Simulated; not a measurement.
# BaSiGe: the cost of one run

Method: DFT PBE, scalar-relativistic, plane waves, PAW.

## 1. The structure to begin with

It takes space group Pmmm (No. 47, orthorhombic). The conventional cell has a = 4.020 Å, b = 4.048 Å, c = 4.079 Å, α = 90.00°, β = 90.00°, γ = 90.00°. Ba (site symmetry mmm) has 4 Si at 2.85 Å as nearest neighbours. Around Si (site symmetry mmm) lie 2 Ge at 2.04 Å and 4 Ba at 2.85 Å. Ge (site symmetry mmm) is surrounded by 2 Si at 2.04 Å.

Structure file:

```xyz
3
Lattice="4.0203 0.0000 0.0000 0.0000 4.0479 0.0000 0.0000 0.0000 4.0789" Properties=species:S:1:pos:R:3 pbc="T T T"
Ba    0.0000    0.0000    0.0000
Si    2.0101    2.0240    0.0000
Ge    2.0101    2.0240    2.0395
```

The cell is invented: species swapped into a database cell of TbCoC (Pmmm, No. 47), with Ba on the Tb sites, Ge on the Co sites and Si on the C sites. Lengths come from tabulated atomic sizes and are only a guess.

## 2. A first look at the guess

input.yaml reads:

```yaml
crystal:
  lattice:
    - [4.0202874, 0.0, 0.0]
    - [0.0, 4.04794035, 0.0]
    - [0.0, 0.0, 4.07893877]
  atoms:
    - { symbol: Ba, position: [0.0, 0.0, 0.0] }
    - { symbol: Si, position: [0.5, 0.5, 0.0] }
    - { symbol: Ge, position: [0.5, 0.5, 0.5] }
basis:
  ecutwfc: 420
kpoints:
  mp_grid: { grid: [4, 4, 4] }
hamiltonian:
  xc: pbe
scf:
  occupations: { method: gaussian, width: 0.1 }
  lower_state_search: "off"
output:
  forces: true
  stress: true
  eigenvalues: true
```

The run is started by

```
$ dft run input.yaml --threads 1 --pin off --max-ram 2560MiB --backend cpu --events-out ev --progress --plain --runs-dir out
```

What time and memory should one allow on 1 thread of Intel Xeon Platinum 8375C at 2.90GHz (Ice Lake), shared host?

About 1.8 s, with a peak of 0.45 GiB.
